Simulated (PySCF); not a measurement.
# C₇H₁₀: a tour of settings, part 3 of 3

PySCF 2.14.0. Atoms count from 0. The steps go on from the part before.

## (5) J couplings: PBE0/def2-SVP

What the job is given:

```
{"job": {"kind": "j", "xc": "PBE0", "basis": "def2-SVP", "grid": 0, "scf": {"max_cycle": 78}}, "charge": 0, "multiplicity": 1}
C     -2.316616     0.116147    -0.086976
C     -1.229485    -0.912001     0.232718
C      0.143386    -0.374789     0.007187
C      1.076928    -0.821399    -0.848896
C      2.272679    -0.015687    -0.731554
C      2.078489     0.930552     0.195059
C      0.699287     0.801743     0.754338
H     -3.301216    -0.335345     0.010691
H     -2.260114     0.962344     0.593634
H     -2.203190     0.480973    -1.105407
H     -1.370855    -1.794796    -0.394447
H     -1.332703    -1.221908     1.277460
H      0.977674    -1.651395    -1.526054
H      3.164589    -0.178981    -1.310331
H      2.770754     1.687796     0.514392
H      0.114307     1.706106     0.575402
H      0.709088     0.632670     1.832876
```

Method: PBE0/def2-SVP indirect spin-spin coupling, non-relativistic, gas phase.

Log:

```text
final grid: 13808 points
cycle   1  E = -272.1171040720  dE =  9.274e-01  |g| = 3.985e-01  |ddm| = 4.360e+00
cycle   2  E = -272.1164760067  dE =  6.281e-04  |g| = 4.174e-01  |ddm| = 1.057e+00
cycle   3  E = -272.1640606602  dE = -4.758e-02  |g| = 2.895e-02  |ddm| = 5.792e-01
cycle   4  E = -272.1640971839  dE = -3.652e-05  |g| = 2.586e-02  |ddm| = 6.334e-02
cycle   5  E = -272.1642649065  dE = -1.677e-04  |g| = 6.812e-03  |ddm| = 3.621e-02
cycle   6  E = -272.1642765848  dE = -1.168e-05  |g| = 1.436e-03  |ddm| = 9.281e-03
cycle   7  E = -272.1642770841  dE = -4.993e-07  |g| = 2.568e-04  |ddm| = 1.722e-03
cycle   8  E = -272.1642770955  dE = -1.140e-08  |g| = 1.642e-04  |ddm| = 4.833e-04
cycle   9  E = -272.1642771025  dE = -6.998e-09  |g| = 2.969e-05  |ddm| = 2.041e-04
cycle  10  E = -272.1642771028  dE = -2.450e-10  |g| = 6.379e-06  |ddm| = 5.257e-05
converged SCF energy = -272.1642771028

Indirect spin-spin couplings (Hz)
  i      j    bonds     total        FC       PSO       DSO        SD
  0 C    1 C    1     80.010    79.853    -0.029     0.186         -
  0 C    2 C    2    -10.753   -10.617    -0.176     0.040         -
  0 C    3 C    3      8.769     8.717     0.093    -0.041         -
  0 C    4 C    4     -4.119    -4.106     0.037    -0.050         -
  0 C    5 C    4      4.453     4.482     0.013    -0.041         -
  0 C    6 C    3      1.603     1.619    -0.032     0.016         -
  0 C    7 H    1    168.227   166.676     0.925     0.627         -
  0 C    8 H    1    165.400   163.841     0.880     0.679         -
  0 C    9 H    1    167.016   165.519     0.832     0.666         -
  0 C   10 H    2     -7.056    -7.091     0.216    -0.181         -
  0 C   11 H    2     -9.150    -9.188     0.213    -0.175         -
  0 C   12 H    4     -2.269    -2.233     0.126    -0.163         -
  0 C   13 H    5      0.814     0.883     0.172    -0.240         -
  0 C   14 H    5     -1.573    -1.510     0.149    -0.212         -
  0 C   15 H    4      0.325     0.229    -0.116     0.213         -
  1 C    2 C    1    110.840   111.771    -1.198     0.268         -
  1 C    3 C    2      1.521     1.808    -0.270    -0.018         -
  1 C    4 C    3      9.793     9.838     0.028    -0.072         -
  1 C    5 C    3      1.374     1.473    -0.032    -0.067         -
  1 C    6 C    2      5.406     5.545    -0.147     0.008         -
  1 C    7 H    2     -6.042    -6.092     0.220    -0.170         -
  1 C    8 H    2     -6.966    -7.023     0.202    -0.145         -
  1 C    9 H    2     -6.958    -7.018     0.202    -0.141         -
  1 C   10 H    1    164.644   163.032     0.706     0.906         -
  1 C   11 H    1    162.364   160.708     0.751     0.905         -
  1 C   12 H    3      4.469     4.548    -0.049    -0.030         -
  1 C   14 H    4      1.373     1.495     0.210    -0.332         -
  1 C   15 H    3      0.617     0.627     0.018    -0.028         -
  1 C   16 H    3      0.811     0.797     0.017    -0.002         -
  2 C    3 C    1    189.036   197.109    -8.332     0.259         -
  2 C    4 C    2     -3.545    -3.487    -0.071     0.013         -
  2 C    5 C    2     15.859    16.272    -0.446     0.033         -
  2 C    6 C    1     97.029    98.534    -1.784     0.279         -
  2 C    7 H    3     10.471    10.614     0.200    -0.343         -
  2 C    8 H    3      2.088     2.119    -0.136     0.104         -
  2 C    9 H    3      2.885     2.775    -0.074     0.184         -
  2 C   10 H    2     -7.370    -7.087    -0.304     0.021         -
  2 C   11 H    2    -14.901   -14.866    -0.075     0.039         -
  2 C   12 H    2     -3.212    -1.550    -1.279    -0.383         -
  2 C   13 H    3      9.526     9.861     0.184    -0.519         -
  2 C   14 H    3      2.535     2.789     0.217    -0.471         -
  2 C   15 H    2     -7.940    -7.927    -0.030     0.017         -
  2 C   16 H    2     -7.431    -7.376    -0.055     0.000         -
  3 C    4 C    1    134.442   136.930    -2.732     0.243         -
  3 C    5 C    2     -5.005    -4.986    -0.014    -0.005         -
  3 C    6 C    2     10.369    10.613    -0.253     0.008         -
  3 C    7 H    4      0.543     0.603     0.219    -0.279         -
  3 C    8 H    4     -0.522    -0.478     0.204    -0.249         -
  3 C    9 H    4     -0.478    -0.494     0.000     0.015         -
  3 C   10 H    3      5.310     5.559    -0.372     0.123         -
  3 C   11 H    3      9.877    10.032     0.157    -0.312         -
  3 C   12 H    1    226.503   225.567    -0.031     0.967         -
  3 C   13 H    2      2.467     3.047    -0.254    -0.326         -
  3 C   14 H    3     12.294    12.611     0.243    -0.559         -
  3 C   15 H    3      4.526     4.787     0.103    -0.365         -
  3 C   16 H    3      4.462     4.723     0.122    -0.383         -
  4 C    5 C    1    185.184   193.392    -8.415     0.207         -
  4 C    6 C    2      5.058     5.341    -0.282    -0.001         -
  4 C    9 H    5      0.250     0.294     0.051    -0.095         -
  4 C   10 H    4     -0.592    -0.494     0.152    -0.249         -
  4 C   11 H    4     -4.436    -4.307     0.157    -0.285         -
  4 C   12 H    2      2.417     2.997    -0.257    -0.324         -
  4 C   13 H    1    230.484   229.671    -0.079     0.892         -
  4 C   14 H    2     -2.720    -1.081    -1.117    -0.522         -
  4 C   15 H    3      7.025     7.305     0.099    -0.380         -
  4 C   16 H    3      7.100     7.384     0.113    -0.397         -
  5 C    6 C    1     97.645    98.971    -1.563     0.238         -
  5 C    8 H    5     -0.274    -0.235     0.062    -0.101         -
  5 C    9 H    5     -0.201    -0.170     0.073    -0.103         -
  5 C   10 H    4      0.168     0.332     0.157    -0.321         -
  5 C   11 H    4      4.342     4.416     0.159    -0.233         -
  5 C   12 H    3     10.044    10.361     0.255    -0.572         -
  5 C   13 H    2     -3.184    -1.549    -1.114    -0.520         -
  5 C   14 H    1    238.264   237.483    -0.096     0.878         -
  5 C   15 H    2    -10.075   -10.041     0.056    -0.090         -
  5 C   16 H    2     -9.784    -9.720     0.047    -0.111         -
  6 C    7 H    4     -0.182    -0.109     0.184    -0.256         -
  6 C   10 H    3      6.841     6.983     0.251    -0.393         -
  6 C   11 H    3      1.674     1.640    -0.000     0.035         -
  6 C   12 H    3      9.438     9.684     0.284    -0.530         -
  6 C   13 H    3     10.128    10.376     0.290    -0.538         -
  6 C   14 H    2      6.181     6.474     0.011    -0.303         -
  6 C   15 H    1    160.292   158.524     0.758     1.010         -
  6 C   16 H    1    162.328   160.581     0.756     0.992         -
  7 H    8 H    2    -12.737   -12.192     2.071    -2.615         -
  7 H    9 H    2    -12.790   -12.212     2.078    -2.656         -
  7 H   10 H    3      2.884     2.958     0.255    -0.330         -
  7 H   11 H    3      1.622     1.767     0.415    -0.560         -
  7 H   12 H    5     -0.362    -0.127     0.570    -0.805         -
  7 H   13 H    6     -0.155     0.155     0.686    -0.997         -
  7 H   14 H    6     -0.390    -0.091     0.707    -1.005         -
  8 H    9 H    2    -12.476   -11.956     1.992    -2.512         -
  8 H   10 H    3      9.778    10.662     1.895    -2.778         -
  8 H   11 H    3      3.186     3.226     0.261    -0.301         -
  8 H   12 H    5     -0.275     0.096     0.808    -1.180         -
  8 H   13 H    6     -0.358    -0.034     0.642    -0.965         -
  8 H   15 H    5      0.636    -0.031    -1.564     2.230         -
  8 H   16 H    5      0.183     0.018    -0.340     0.505         -
  9 H   10 H    3      1.761     1.903     0.415    -0.556         -
  9 H   11 H    3      9.706    10.587     1.920    -2.801         -
  9 H   13 H    6     -0.256    -0.031     0.425    -0.649         -
  9 H   14 H    6     -0.165     0.061     0.486    -0.712         -
  9 H   15 H    5      0.261     0.047    -0.514     0.728         -
  9 H   16 H    5     -0.301     0.003     0.732    -1.036         -
 10 H   11 H    2    -13.164   -12.784     1.706    -2.086         -
 10 H   13 H    5     -0.247     0.070     0.672    -0.989         -
 10 H   15 H    4     -0.975    -0.477     1.057    -1.555         -
 10 H   16 H    4     -0.746    -0.298     0.980    -1.429         -
 11 H   12 H    4     -2.704    -2.326     0.757    -1.136         -
 11 H   13 H    5      0.497     0.917     0.829    -1.249         -
 11 H   14 H    5     -1.828    -1.505     0.747    -1.070         -
 12 H   13 H    3      1.522     1.740     0.525    -0.743         -
 12 H   14 H    4     -0.402     0.376     1.343    -2.121         -
 12 H   15 H    4     -2.030    -1.336     1.215    -1.909         -
 12 H   16 H    4     -1.909    -1.213     1.235    -1.931         -
 13 H   14 H    3      4.357     4.969     0.519    -1.130         -
 13 H   15 H    4     -2.696    -2.006     1.195    -1.886         -
 13 H   16 H    4     -2.604    -1.907     1.216    -1.913         -
 14 H   15 H    3      1.558     1.791     0.610    -0.843         -
 14 H   16 H    3      1.521     1.770     0.630    -0.878         -
 15 H   16 H    2    -20.716   -20.485     1.691    -1.921         -
```

Run time: 17 s. Hardware: 1 thread of Arm Neoverse V2, shared host; peak memory 0.89 GiB.

The run ended normally, but its values are not to be used for the molecule: grid level 0 is too coarse. Its HOMO lies at -5.97 eV, against -5.74 eV in step 2 (PBE0/6-31G*), a different level, so the two don't compare directly.

## (6) Ultraviolet spectrum: PBE0/def2-SVPD

The job, as its differences from that of step 5:

```diff
@@ -1,2 +1,2 @@
-{"job": {"kind": "j", "xc": "PBE0", "basis": "def2-SVP", "grid": 0, "scf": {"max_cycle": 78}}, "charge": 0, "multiplicity": 1}
+{"job": {"kind": "uv", "xc": "PBE0", "basis": "def2-SVPD", "nstates": 3, "ntriplets": 5, "tda": false}, "charge": 0, "multiplicity": 1}
 C     -2.316616     0.116147    -0.086976
```

Method: TDDFT PBE0/def2-SVPD, vertical, gas phase, core orbitals frozen in the response.

Log:

```text
coarse grid: 13808 points
cycle   1  E = -272.1260094985  dE =  9.193e-01  |g| = 4.117e-01  |ddm| = 1.015e+01
cycle   2  E = -272.1195726833  dE =  6.437e-03  |g| = 4.524e-01  |ddm| = 2.530e+00
cycle   3  E = -272.1755657089  dE = -5.599e-02  |g| = 3.278e-02  |ddm| = 1.176e+00
cycle   4  E = -272.1756740203  dE = -1.083e-04  |g| = 2.527e-02  |ddm| = 1.787e-01
cycle   5  E = -272.1758262781  dE = -1.523e-04  |g| = 7.912e-03  |ddm| = 7.481e-02
cycle   6  E = -272.1758417631  dE = -1.548e-05  |g| = 1.971e-03  |ddm| = 2.154e-02
cycle   7  E = -272.1758427396  dE = -9.765e-07  |g| = 2.528e-04  |ddm| = 5.047e-03
final grid: 132176 points
cycle   8  E = -272.2172469876  dE = -4.167e-05  |g| = 7.710e-03  |ddm| = 2.021e-01
cycle   9  E = -272.2172433930  dE =  3.595e-06  |g| = 8.620e-03  |ddm| = 4.648e-02
cycle  10  E = -272.2172633580  dE = -1.996e-05  |g| = 7.025e-04  |ddm| = 2.214e-02
cycle  11  E = -272.2172634550  dE = -9.705e-08  |g| = 3.430e-04  |ddm| = 2.426e-03
cycle  12  E = -272.2172634847  dE = -2.969e-08  |g| = 5.494e-05  |ddm| = 8.178e-04
cycle  13  E = -272.2172634854  dE = -6.205e-10  |g| = 2.475e-05  |ddm| = 2.303e-04
converged SCF energy = -272.2172634854

Static polarisability (au): isotropic 80.102, principal 60.214 81.948 98.144

Singlet excitations
state   eV       nm        f      main configurations
  1   4.9297    251.5   0.13117   H->L 0.98
  2   5.8155    213.2   0.00256   H->L+1 0.94
  3   6.4408    192.5   0.02087   H->L+2 0.90

Triplet excitations (Tamm-Dancoff, eV): 2.9934 5.0274 5.7478 6.3542 6.4719
```

Wall time 34 s (1 thread of Arm Neoverse V2, shared host); peak memory 1 GiB.

Frontier orbitals and where they lie:

| orbital | eV | atoms |
| --- | --- | --- |
| HOMO−3 | -9.58 | C1 20 %, C0 17 %, C2 14 % |
| HOMO−2 | -9.29 | C1 21 %, C6 15 %, C2 14 % |
| HOMO−1 | -8.52 | C4 26 %, C3 24 %, C5 12 % |
| HOMO | -6.05 | C5 25 %, C2 23 %, C3 17 % |
| LUMO | -0.40 | C5 19 %, C2 18 %, C4 17 % |
| LUMO+1 | 0.82 | C0 17 %, C1 11 %, C6 9 % |
| LUMO+2 | 1.46 | C5 18 %, C4 14 %, H14 12 % |

With each of the 3 states as a Gaussian band of 0.4 eV half-width at 1/e, the curve within the window shown has maxima at 252 nm (ε 5,300), 193 nm (ε 850) L/(mol cm). Beyond the last state computed it falls off for lack of states. The curve at chosen wavelengths:

```json
{"nm": "184", "ε (L/mol/cm)": "482"}
{"nm": "188", "ε (L/mol/cm)": "727"}
{"nm": "192", "ε (L/mol/cm)": "851"}
{"nm": "196", "ε (L/mol/cm)": "800"}
{"nm": "200", "ε (L/mol/cm)": "632"}
{"nm": "204", "ε (L/mol/cm)": "442"}
{"nm": "208", "ε (L/mol/cm)": "300"}
{"nm": "213", "ε (L/mol/cm)": "218"}
{"nm": "217", "ε (L/mol/cm)": "241"}
{"nm": "221", "ε (L/mol/cm)": "381"}
{"nm": "225", "ε (L/mol/cm)": "700"}
{"nm": "229", "ε (L/mol/cm)": "1252"}
{"nm": "233", "ε (L/mol/cm)": "2045"}
{"nm": "237", "ε (L/mol/cm)": "3002"}
{"nm": "241", "ε (L/mol/cm)": "3970"}
{"nm": "245", "ε (L/mol/cm)": "4764"}
{"nm": "249", "ε (L/mol/cm)": "5227"}
{"nm": "253", "ε (L/mol/cm)": "5286"}
{"nm": "257", "ε (L/mol/cm)": "4963"}
{"nm": "262", "ε (L/mol/cm)": "4175"}
{"nm": "266", "ε (L/mol/cm)": "3397"}
{"nm": "270", "ε (L/mol/cm)": "2617"}
{"nm": "274", "ε (L/mol/cm)": "1919"}
{"nm": "278", "ε (L/mol/cm)": "1345"}
{"nm": "282", "ε (L/mol/cm)": "906"}
{"nm": "286", "ε (L/mol/cm)": "587"}
```

Leading natural transition orbitals of singlet state 1: the hole lies on C2, C5 about 26 % each; C3 16 %; C4 12 %; the particle on C2, C5 about 18 % each; C3, C4 about 12 % each; H15, H16 about 8 % each.

Further results of this job:

| property | computed |
| --- | --- |
| dipole moment (D) | 0.73 |
| polarisability (Å³) | 11.87 |
| HOMO–LUMO gap (eV) | 5.64 |
| −ε(HOMO) (eV) | 6.05 |

## (7) Run by run: spin-spin couplings

Couplings (Hz), each a mean over the pairs like the one named, with basis size and wall time:

| run | C5–H14 | C3–H12 | C4–H13 | C1–H10 | C6–H15 | C0–H7 | C2–C3 | functions | time |
| --- | --- | --- | --- | --- | --- | --- | --- | --- | --- |
| PBE0/6-31G* | 167.0 | 159.6 | 158.4 | 147.3 | 145.2 | 139.1 | 95.2 | 118 | 17 s |
| BP86/def2-SVPD | 199.7 | 197.5 | 198.4 | 152.7 | 152.1 | 151.7 | 159.0 | 220 | 36 s |

## (8) Summary of results

What follows sums up all 3 parts.

| quantity | value |
| --- | --- |
| largest coupling of the table (PBE0/6-31G*) | 1J(C,H) C5–H14, 167.0 Hz |
| 13C shifts against TMS (wB97X-D/IGLO-II) | 162.4, 139.8, 139.1, 133.6, 44.3, 29.1, 18.8 ppm |
| 1H shifts against TMS (wB97X-D/IGLO-II, means over atoms taken as alike) | 6.59, 6.47, 6.41, 2.94, 2.55, 1.16 ppm |
| surface potential, least and greatest | -0.82 V and 0.79 V |
| lowest singlet (PBE0/def2-SVPD) | 4.93 eV (252 nm), f = 0.131 |
| lowest triplet | 2.99 eV |
| range of J(C5,H14), mean over like pairs | 167.0 to 199.7 Hz |
| property runs in this session | 5, of which 0 failed and 1 gave unsound results |

Single values in the summary come from the first run of each kind that ended normally (PBE0/6-31G*; wB97X-D/IGLO-II; PBE0/def2-SVPD), which need not be the best level. In the run at PBE0/6-31G*, the largest coupling of the table is C5–H14, 167.0 Hz, of which the Fermi-contact term gives 166.2 Hz. Couplings across rotatable bonds belong to this one conformer; where others are populated, the observed values are averages. The lowest singlet, at 4.93 eV, is HOMO→LUMO 0.98 and is bright. The lowest triplet lies 1.94 eV below the lowest singlet (triplets in Tamm-Dancoff, singlets in full TDDFT). The coupling C5–H14, as a mean over pairs of its kind, runs from 167.0 Hz (PBE0/6-31G*) to 199.7 Hz (BP86/def2-SVPD). Couplings from bases without tight functions are rough.
